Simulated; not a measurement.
# LaYN2: how the settings move a single-point run, part 2 of 2

How sensitive is a single-point run of LaYN2 to its settings? A reference run comes first, then five runs with altered input. The cell is built on a prototype (ordering on rocksalt) and needn't be the phase found in nature.

Reference level DFT, PBE, plane waves, PAW. The steps go on from the part before.

## Step 6: Changed: ecutrho_ratio 12

The input, input.yaml:

```yaml
crystal:
  lattice:
    - [3.6203330042, 0.0, 0.0]
    - [0.0, 3.6203330042, 0.0]
    - [0.0, 0.0, 5.1160201338]
  atoms:
    - { symbol: "Y", position: [0.0, 0.0, 0.0] }
    - { symbol: "N", position: [0.0, 0.0, 0.5] }
    - { symbol: La, position: [0.5, 0.5, 0.5] }
    - { symbol: "N", position: [0.5, 0.5, 0.0] }
kpoints:
  mp_grid: { grid: [6, 6, 4] }
hamiltonian:
  xc: pbe
scf:
  occupations: { method: fermi_dirac, width: 0.02 }
  n_extra_bands: 5
  max_iter: 57
output:
  forces: true
  stress: true
  eigenvalues: true
basis:
  ecutrho_ratio: 12
```

On the command line:

```console
$ dft run input.yaml --threads 4 --pin off --max-ram 3686MiB --backend cpu --events-out ev --progress --plain --runs-dir out
```

The program printed:

```text
Warning: RAYON_NUM_THREADS=4 ignored (pool sized by the plan → 4); use --threads N
scf.n_extra_bands = 5 over 16 filled bands (N_el = 32.0): the run solves 21 bands
Engine: dft, aarch64-unknown-linux-gnu
Pseudopotentials: kind: paw
Pseudopotential: Y, paw, valence charge 11, recommended cutoff 420 eV (normal), Y.paw
Pseudopotential: N, paw, valence charge 5, recommended cutoff 420 eV (normal), N.paw
Pseudopotential: La, paw, valence charge 11, recommended cutoff 420 eV (normal), La.paw
Functional definition: PBE
  parameter kappa = 0.804
  parameter beta = 0.06672455060314922
  exchange = pbe_x(kappa = kappa, mu = beta*pi^2/3)
  correlation = pbe_c(beta = beta)
Crystal: 4 atoms, lattice volume = 67.055 Å³
Basis set: ecut = 420 eV, 1297 PW (Γ), exchange–correlation on 90×90×120 points (8 copies of the dense FFT grid, shifted against one another)
Bands: 21, of which v1, the nominal top of the filled ones, is band 16 counted from 1 (15 counted from 0)
Symmetry: 16 space group operations
Space group: P4/mmm (ITA 123), of the structure as read, at distance tolerance 4.1e-5 Å
k-points: 30 of 144
Non-local potential: Y, projectors of the file, l = 0: 3, l = 1: 2, l = 2: 2, l = 3: 1
Non-local potential: N, projectors of the file, l = 0: 2, l = 1: 2, l = 2: 1
Non-local potential: La, projectors of the file, l = 0: 3, l = 1: 2, l = 2: 2, l = 3: 3
PAW form: soft (Blöchl's): semilocal exchange-correlation on the pseudo side does not see the compensation charge
PAW one-centre angular grid: Y, 590 points (default); XC on 64 Gauss nodes
PAW one-centre angular grid: N, 110 points (default); XC on 64 Gauss nodes
PAW one-centre angular grid: La, 590 points (default); XC on 64 Gauss nodes
Initial density: superposition of atomic densities (neutral atoms: chi_scale 0, normalization atom), corrected by the library's trained network
Initial wavefunctions: pseudopotential atomic-orbital guess
Functional: x = pbe(κ = 0.804, μ = 0.2195149727645171), c = pbe(β = 0.06672455060314922)
SCF iter   1: F=—  HF=-10872.389589 eV  |F-HF|=—  |Δ(HF+E_count)|=         —  Δρ=1.92e-3  dr2=3.03e-3  ethr=1.77e-3  ⟨swp⟩=4.9  Hψ=2664  notcnv=0
preconditioner: auto → none  [insulator: Δε(μ)=0.111 eV  Ē_g=13.515 eV  σ=0.020 eV  W_gap=0.83  n_scr=14 (ndim 8)  ℏωp=24.0 eV  f_vac=0.000  D(μ)=0.19/eV (n_scr^D=0)  ε∞_Penn≈4.2]
SCF iter   2: F=—  HF=-10872.389014 eV  |F-HF|=—  |Δ(HF+E_count)|=   5.75e-4  Δρ=6.45e-4  dr2=1.74e-4  ethr=9.46e-6  ⟨swp⟩=2.7  Hψ=1477  notcnv=0  defer=26
SCF iter   3: F=—  HF=-10872.389069 eV  |F-HF|=—  |Δ(HF+E_count)|=   5.43e-5  Δρ=2.77e-4  dr2=3.46e-5  ethr=5.43e-7  ⟨swp⟩=2.0  Hψ=966  notcnv=0  defer=26
SCF iter   4: F=—  HF=-10872.389078 eV  |F-HF|=—  |Δ(HF+E_count)|=   9.68e-6  Δρ=1.01e-4  dr2=6.57e-6  ethr=1.08e-7  ⟨swp⟩=2.0  Hψ=877  notcnv=0  defer=26
SCF iter   5: F=—  HF=-10872.389079 eV  |F-HF|=—  |Δ(HF+E_count)|=   9.40e-7  Δρ=2.41e-5  dr2=1.52e-7  ethr=2.05e-8  ⟨swp⟩=2.0  Hψ=886  notcnv=0  defer=26
SCF iter   6: F=-10872.389080 eV  HF=-10872.389080 eV  |F-HF|=1.28e-8  |Δ(HF+E_count)|=   2.47e-7  Δρ=6.22e-6  dr2=8.87e-9  ethr=3.13e-10  ⟨swp⟩=8.4  Hψ=2800  notcnv=0
SCF 1 converged in 6 iterations: F = -10872.389080 eV  dr2 = 8.87e-9
SCF converged after 6 iterations
Free energy (F): -10872.389080 eV
Harris-Foulkes:  -10872.389080 eV  (|F-HF|=1.28e-8)
Internal energy: -10872.388702 eV  (E = F + TS)
E sigma→0 (E₀):  -10872.388891 eV
Entropy (-TS):   -0.000378 eV (-0.094 meV/atom)
Fermi energy:    11.828306 eV
--- Per-component energies (eV) ---
  E_band       = -51.244133
  E_kinetic    = 757.041668
  E_local      = -1041.349341  (includes V_loc(G=0)·N_el)
  E_nonlocal   = 236.580787
  E_hartree    = 326.603355
  E_xc         = -435.366095
  E_vxc        = -502.637419  (∫ρ·V_xc dr)
  E_paw        = -8495.561568  (= ΣΔE_a)
  E_vpaw       = -154.086446  (= ΣTr[D̂ρ^β])
  E_aug_tail   = -0.000000  (compensation charges beyond the density's cutoff)
  E_ewald      = -2220.337508
  E_smearing   = -0.000378  (= −TS)
  E_closure    = -0.000000  (closes the sum)
  Σ components = -10872.389080   (vs F -10872.389080, Δ=0.00e0)
--- Forces (eV/Å), atoms counted from 1 ---
  atom   1  Y     -0.00000000    -0.00000000     0.00000000
  atom   2  N     -0.00000000     0.00000000     0.00000000
  atom   3  La     0.00000000    -0.00000000     0.00000000
  atom   4  N      0.00000000    -0.00000000     0.00000000
  max |Σ_I F_I| component: 2.76e-30 eV/Å
--- Stress (GPa, compression-positive) ---
        0.469598       0.000000       0.000000
        0.000000       0.469598       0.000000
        0.000000       0.000000       0.411152
  P = ⅓ Tr σ = 0.4501 GPa (4.501 kbar)
--- Band table (eV; the first three rows and the last of 30) ---
  k-point 0: bands = ["-29.8107", "-18.8566", "-9.8920", "-9.7042", "-9.7042", "-2.8993", "-2.2996", "-2.2996", "-0.7470", "-0.4397", "10.8303", "11.2680", "11.2680", "11.5275", "11.5275", "11.6443", "11.7586", "14.5591", "14.5591", "14.5942", "15.1869"]
  k-point 1: bands = ["-29.8104", "-18.8571", "-9.8935", "-9.7028", "-9.7028", "-3.3585", "-2.3036", "-2.3036", "-0.2890", "0.0125", "10.0363", "10.4477", "11.1211", "11.1211", "11.4310", "11.4310", "12.0246", "13.8625", "15.1626", "15.1626", "15.6271"]
  k-point 2: bands = ["-29.8102", "-18.8575", "-9.8947", "-9.7013", "-9.7013", "-3.6793", "-2.3076", "-2.3076", "-0.1283", "0.6796", "9.4096", "9.4318", "11.0015", "11.0015", "11.3408", "11.3408", "12.7034", "12.8719", "15.6584", "15.7325", "15.7325"]
  k-point 29: bands = ["-29.7680", "-18.6161", "-9.9665", "-9.9665", "-9.8485", "-3.3741", "-3.3098", "-3.3098", "-0.3165", "0.8498", "9.4897", "9.8557", "9.8557", "9.8750", "11.6673", "11.6673", "14.3985", "14.3985", "15.5536", "15.5536", "16.0817"]
```

It took 1.9 s on 4 threads of Arm Neoverse N1, shared host; peak memory 0.5 GiB.

Changing the numerical grids hardly moves the energy: 0.0 meV/atom.

## Step 7: Changing settings: mp_grid.grid [4, 4, 4]

The input, input.yaml:

```yaml
crystal:
  lattice:
    - [3.6203330042, 0.0, 0.0]
    - [0.0, 3.6203330042, 0.0]
    - [0.0, 0.0, 5.1160201338]
  atoms:
    - { symbol: "Y", position: [0.0, 0.0, 0.0] }
    - { symbol: "N", position: [0.0, 0.0, 0.5] }
    - { symbol: La, position: [0.5, 0.5, 0.5] }
    - { symbol: "N", position: [0.5, 0.5, 0.0] }
kpoints:
  mp_grid: { grid: [4, 4, 4] }
hamiltonian:
  xc: pbe
scf:
  occupations: { method: fermi_dirac, width: 0.02 }
  n_extra_bands: 5
output:
  forces: true
  stress: true
  eigenvalues: true
```

On the command line:

```console
$ dft run input.yaml --threads 4 --pin off --max-ram 3686MiB --backend cpu --events-out ev --progress --plain --runs-dir out
```

The program printed:

```text
Warning: RAYON_NUM_THREADS=4 ignored (pool sized by the plan → 4); use --threads N
scf.n_extra_bands = 5 over 16 filled bands (N_el = 32.0): the run solves 21 bands
[... 10 set-up lines as earlier in the session ...]
Crystal: 4 atoms, lattice volume = 67.055 Å³
Basis set: ecut = 420 eV, 1297 PW (Γ), exchange–correlation on 50×50×72 points (8 copies of the dense FFT grid, shifted against one another)
Bands: 21, of which v1, the nominal top of the filled ones, is band 16 counted from 1 (15 counted from 0)
[... 2 set-up lines as earlier in the session ...]
k-points: 18 of 64
[... 10 set-up lines as earlier in the session ...]
SCF iter   1: F=—  HF=-10872.373232 eV  |F-HF|=—  |Δ(HF+E_count)|=         —  Δρ=2.68e-3  dr2=8.29e-3  ethr=1.77e-3  ⟨swp⟩=4.9  Hψ=1587  notcnv=0
preconditioner: auto → none  [insulator: Δε(μ)=0.118 eV  Ē_g=13.512 eV  σ=0.020 eV  W_gap=0.87  n_scr=14 (ndim 8)  ℏωp=24.0 eV  f_vac=0.000  D(μ)=0.30/eV (n_scr^D=0)  ε∞_Penn≈4.2]
SCF iter   2: F=—  HF=-10872.372058 eV  |F-HF|=—  |Δ(HF+E_count)|=   1.17e-3  Δρ=8.32e-4  dr2=3.81e-4  ethr=2.59e-5  ⟨swp⟩=2.7  Hψ=848  notcnv=0  defer=15
SCF iter   3: F=—  HF=-10872.372063 eV  |F-HF|=—  |Δ(HF+E_count)|=   4.52e-6  Δρ=4.38e-4  dr2=1.11e-4  ethr=1.19e-6  ⟨swp⟩=2.1  Hψ=674  notcnv=0  defer=15
SCF iter   4: F=—  HF=-10872.372062 eV  |F-HF|=—  |Δ(HF+E_count)|=   4.88e-7  Δρ=1.59e-4  dr2=6.76e-6  ethr=3.47e-7  ⟨swp⟩=2.0  Hψ=554  notcnv=0  defer=15
SCF iter   5: F=—  HF=-10872.372083 eV  |F-HF|=—  |Δ(HF+E_count)|=   2.08e-5  Δρ=2.47e-5  dr2=1.73e-7  ethr=2.11e-8  ⟨swp⟩=2.4  Hψ=638  notcnv=0  defer=15
SCF iter   6: F=-10872.372083 eV  HF=-10872.372083 eV  |F-HF|=3.66e-10  |Δ(HF+E_count)|=   2.26e-7  Δρ=3.27e-6  dr2=4.67e-9  ethr=3.13e-10  ⟨swp⟩=8.5  Hψ=1619  notcnv=0
SCF 1 converged in 6 iterations: F = -10872.372083 eV  dr2 = 4.67e-9
SCF converged after 6 iterations
Free energy (F): -10872.372083 eV
Harris-Foulkes:  -10872.372083 eV  (|F-HF|=3.66e-10)
Internal energy: -10872.371516 eV  (E = F + TS)
E sigma→0 (E₀):  -10872.371800 eV
Entropy (-TS):   -0.000567 eV (-0.142 meV/atom)
Fermi energy:    11.825090 eV
--- Per-component energies (eV) ---
  E_band       = -51.384191
  E_kinetic    = 756.912794
  E_local      = -1041.074733  (includes V_loc(G=0)·N_el)
  E_nonlocal   = 236.553266
  E_hartree    = 326.423167
  E_xc         = -435.315532
  E_vxc        = -502.577633  (∫ρ·V_xc dr)
  E_paw        = -8495.533154  (= ΣΔE_a)
  E_vpaw       = -154.044561  (= ΣTr[D̂ρ^β])
  E_aug_tail   = 0.000184  (compensation charges beyond the density's cutoff)
  E_ewald      = -2220.337508
  E_smearing   = -0.000567  (= −TS)
  E_closure    = -0.000000  (closes the sum)
  Σ components = -10872.372083   (vs F -10872.372083, Δ=0.00e0)
--- Forces (eV/Å), atoms counted from 1 ---
  atom   1  Y     -0.00000000     0.00000000     0.00000000
  atom   2  N     -0.00000000    -0.00000000     0.00000000
  atom   3  La     0.00000000     0.00000000     0.00000000
  atom   4  N      0.00000000     0.00000000     0.00000000
  max |Σ_I F_I| component: 1.58e-29 eV/Å
--- Stress (GPa, compression-positive) ---
        0.024283       0.000000       0.000000
        0.000000       0.024283       0.000000
        0.000000       0.000000       0.120793
  P = ⅓ Tr σ = 0.0565 GPa (0.565 kbar)
--- Band table (eV; the first three rows and the last of 18) ---
  k-point 0: bands = ["-29.7906", "-18.8767", "-9.8745", "-9.6839", "-9.6839", "-2.9118", "-2.3210", "-2.3210", "-0.7309", "-0.4816", "10.8026", "11.2858", "11.2858", "11.4854", "11.4854", "11.6498", "11.7588", "14.5621", "14.5621", "14.5949", "15.1889"]
  k-point 1: bands = ["-29.7903", "-18.8772", "-9.8761", "-9.6825", "-9.6825", "-3.3659", "-2.3250", "-2.3250", "-0.3309", "0.0230", "10.0129", "10.4533", "11.1378", "11.1378", "11.3911", "11.3911", "12.0252", "13.8602", "15.1626", "15.1626", "15.6331"]
  k-point 2: bands = ["-29.7900", "-18.8776", "-9.8775", "-9.6810", "-9.6810", "-3.6847", "-2.3290", "-2.3290", "-0.1708", "0.6881", "9.3880", "9.4382", "11.0189", "11.0189", "11.3011", "11.3011", "12.7198", "12.8537", "15.6595", "15.7225", "15.7225"]
  k-point 17: bands = ["-29.7479", "-18.6361", "-9.9462", "-9.9462", "-9.8312", "-3.3795", "-3.3312", "-3.3312", "-0.3594", "0.8581", "9.4669", "9.8702", "9.8702", "9.8816", "11.6337", "11.6337", "14.3930", "14.3930", "15.5498", "15.5498", "16.0566"]
```

Run time: 1.2 s. Hardware: 4 threads of Arm Neoverse N1, shared host; peak memory 0.37 GiB.

Changing the k-point mesh moves the energy by +4.2 meV/atom, and the pressure goes from 0.5 to 0.1 GPa. The energy is not variational in the mesh, so the sign tells nothing.

## Step 8: Variant: preconditioner none

The input, input.yaml:

```yaml
crystal:
  lattice:
    - [3.6203330042, 0.0, 0.0]
    - [0.0, 3.6203330042, 0.0]
    - [0.0, 0.0, 5.1160201338]
  atoms:
    - { symbol: "Y", position: [0.0, 0.0, 0.0] }
    - { symbol: "N", position: [0.0, 0.0, 0.5] }
    - { symbol: La, position: [0.5, 0.5, 0.5] }
    - { symbol: "N", position: [0.5, 0.5, 0.0] }
kpoints:
  mp_grid: { grid: [6, 6, 4] }
hamiltonian:
  xc: pbe
scf:
  occupations: { method: fermi_dirac, width: 0.02 }
  n_extra_bands: 5
  mixing: { preconditioner: none }
output:
  forces: true
  stress: true
  eigenvalues: true
```

On the command line:

```console
$ dft run input.yaml --threads 4 --pin off --max-ram 3686MiB --backend cpu --events-out ev --progress --plain --runs-dir out
```

The program printed:

```text
Warning: RAYON_NUM_THREADS=4 ignored (pool sized by the plan → 4); use --threads N
scf.n_extra_bands = 5 over 16 filled bands (N_el = 32.0): the run solves 21 bands
[... 10 set-up lines as earlier in the session ...]
Crystal: 4 atoms, lattice volume = 67.055 Å³
Basis set: ecut = 420 eV, 1297 PW (Γ), exchange–correlation on 50×50×72 points (8 copies of the dense FFT grid, shifted against one another)
Bands: 21, of which v1, the nominal top of the filled ones, is band 16 counted from 1 (15 counted from 0)
[... 2 set-up lines as earlier in the session ...]
k-points: 30 of 144
[... 10 set-up lines as earlier in the session ...]
SCF iter   1: F=—  HF=-10872.389556 eV  |F-HF|=—  |Δ(HF+E_count)|=         —  Δρ=1.90e-3  dr2=3.02e-3  ethr=1.77e-3  ⟨swp⟩=4.9  Hψ=2666  notcnv=0
SCF iter   2: F=—  HF=-10872.389469 eV  |F-HF|=—  |Δ(HF+E_count)|=   8.69e-5  Δρ=1.89e-3  dr2=2.91e-3  ethr=9.45e-6  ⟨swp⟩=2.6  Hψ=1487  notcnv=0  defer=26
SCF iter   3: F=—  HF=-10872.389016 eV  |F-HF|=—  |Δ(HF+E_count)|=   4.52e-4  Δρ=7.09e-4  dr2=2.76e-4  ethr=9.10e-6  ⟨swp⟩=2.0  Hψ=872  notcnv=0  defer=26
SCF iter   4: F=—  HF=-10872.389036 eV  |F-HF|=—  |Δ(HF+E_count)|=   1.91e-5  Δρ=2.78e-4  dr2=5.11e-5  ethr=8.63e-7  ⟨swp⟩=2.0  Hψ=976  notcnv=0  defer=26
SCF iter   5: F=—  HF=-10872.389062 eV  |F-HF|=—  |Δ(HF+E_count)|=   2.60e-5  Δρ=1.61e-4  dr2=2.20e-5  ethr=1.60e-7  ⟨swp⟩=2.0  Hψ=883  notcnv=0  defer=26
SCF iter   6: F=—  HF=-10872.389061 eV  |F-HF|=—  |Δ(HF+E_count)|=   2.64e-7  Δρ=5.22e-5  dr2=1.10e-6  ethr=6.86e-8  ⟨swp⟩=2.0  Hψ=816  notcnv=0  defer=26
SCF iter   7: F=-10872.389063 eV  HF=-10872.389063 eV  |F-HF|=3.67e-8  |Δ(HF+E_count)|=   1.19e-6  Δρ=9.42e-6  dr2=2.36e-8  ethr=3.13e-10  ⟨swp⟩=7.3  Hψ=3045  notcnv=0
SCF 1 converged in 7 iterations: F = -10872.389063 eV  dr2 = 2.36e-8
SCF converged after 7 iterations
Free energy (F): -10872.389063 eV
Harris-Foulkes:  -10872.389063 eV  (|F-HF|=3.67e-8)
Internal energy: -10872.388685 eV  (E = F + TS)
E sigma→0 (E₀):  -10872.388874 eV
Entropy (-TS):   -0.000377 eV (-0.094 meV/atom)
Fermi energy:    11.828313 eV
--- Per-component energies (eV) ---
  E_band       = -51.244217
  E_kinetic    = 757.041890
  E_local      = -1041.349822  (includes V_loc(G=0)·N_el)
  E_nonlocal   = 236.580609
  E_hartree    = 326.603584
  E_xc         = -435.366129
  E_vxc        = -502.637526  (∫ρ·V_xc dr)
  E_paw        = -8495.561493  (= ΣΔE_a)
  E_vpaw       = -154.086327  (= ΣTr[D̂ρ^β])
  E_aug_tail   = 0.000184  (compensation charges beyond the density's cutoff)
  E_ewald      = -2220.337508
  E_smearing   = -0.000377  (= −TS)
  E_closure    = -0.000000  (closes the sum)
  Σ components = -10872.389063   (vs F -10872.389063, Δ=0.00e0)
--- Forces (eV/Å), atoms counted from 1 ---
  atom   1  Y     -0.00000000    -0.00000000     0.00000000
  atom   2  N     -0.00000000    -0.00000000     0.00000000
  atom   3  La     0.00000000     0.00000000     0.00000000
  atom   4  N      0.00000000     0.00000000     0.00000000
  max |Σ_I F_I| component: 3.16e-30 eV/Å
--- Stress (GPa, compression-positive) ---
        0.469441       0.000000       0.000000
        0.000000       0.469441       0.000000
        0.000000       0.000000       0.411058
  P = ⅓ Tr σ = 0.4500 GPa (4.500 kbar)
--- Band table (eV; the first three rows and the last of 30) ---
  k-point 0: bands = ["-29.8107", "-18.8566", "-9.8920", "-9.7042", "-9.7042", "-2.8992", "-2.2996", "-2.2996", "-0.7470", "-0.4397", "10.8303", "11.2680", "11.2680", "11.5275", "11.5275", "11.6443", "11.7586", "14.5591", "14.5591", "14.5942", "15.1869"]
  k-point 1: bands = ["-29.8104", "-18.8570", "-9.8935", "-9.7028", "-9.7028", "-3.3585", "-2.3036", "-2.3036", "-0.2890", "0.0125", "10.0363", "10.4477", "11.1211", "11.1211", "11.4310", "11.4310", "12.0246", "13.8625", "15.1626", "15.1626", "15.6271"]
  k-point 2: bands = ["-29.8102", "-18.8575", "-9.8948", "-9.7013", "-9.7013", "-3.6793", "-2.3076", "-2.3076", "-0.1283", "0.6796", "9.4096", "9.4318", "11.0015", "11.0015", "11.3408", "11.3408", "12.7034", "12.8719", "15.6584", "15.7325", "15.7325"]
  k-point 29: bands = ["-29.7680", "-18.6161", "-9.9666", "-9.9666", "-9.8485", "-3.3741", "-3.3098", "-3.3098", "-0.3166", "0.8498", "9.4897", "9.8557", "9.8557", "9.8750", "11.6673", "11.6673", "14.3985", "14.3985", "15.5536", "15.5536", "16.0818"]
```

Wall time 1.7 s (4 threads of Arm Neoverse N1, shared host); peak memory 0.39 GiB.

The changed mixing doesn't alter the result here (within 0.5 meV/atom). Cost: 7 SCF cycles against 6.

## Step 9: Side by side

What follows sums up all 2 parts.

```csv
run,ending,energy change,pressure (GPa),gap (eV),force (eV/Å),cycles,time
reference,converged,0,0.5,0.00,0.00,6,1.5 s
"1: spin_polarized true, initial_magnetization 0.5",converged,0.0 meV/atom,0.5,0.00,0.00,14,4.5 s
2: occupations.width 0.05,converged,0.0 meV/atom (σ→0),0.5,0.00,0.00,7,1.6 s
3: ecutrho_ratio 12,converged,0.0 meV/atom,0.5,0.00,0.00,6,1.9 s
"4: mp_grid.grid [4, 4, 4]",converged,+4.2 meV/atom,0.1,0.00,0.00,6,1.2 s
5: preconditioner none,converged,0.0 meV/atom,0.4,0.00,0.00,7,1.7 s
```

Residual by cycle in the longest SCF loop of each run; runs are numbered as in the table. The quantity is the density residual dr2, in eV.

```csv
cycle,reference,run 1,run 2,run 3,run 4,run 5
1,0.00302,1.16,0.00298,0.00303,0.00829,0.00302
2,1.7e-4,0.699,0.00108,1.7e-4,3.8e-4,0.00291
3,3.5e-5,0.553,6.5e-4,3.5e-5,1.1e-4,2.8e-4
5,1.5e-7,0.0393,3.0e-6,1.5e-7,1.7e-7,2.2e-5
6,8.9e-9,0.0103,1.1e-7,8.9e-9,4.7e-9,1.1e-6
7,-,3.8e-4,1.7e-9,-,-,2.4e-8
8,-,1.5e-4,-,-,-,-
9,-,1.1e-5,-,-,-,-
10,-,1.6e-6,-,-,-,-
12,-,1.2e-8,-,-,-,-
13,-,1.0e-9,-,-,-,-
14,-,9.8e-11,-,-,-,-
```

What this shows: Of the variants the dearest is «spin_polarized true, initial_magnetization 0.5» (4.5 s), the cheapest «mp_grid.grid [4, 4, 4]» (1.2 s), on a shared host.
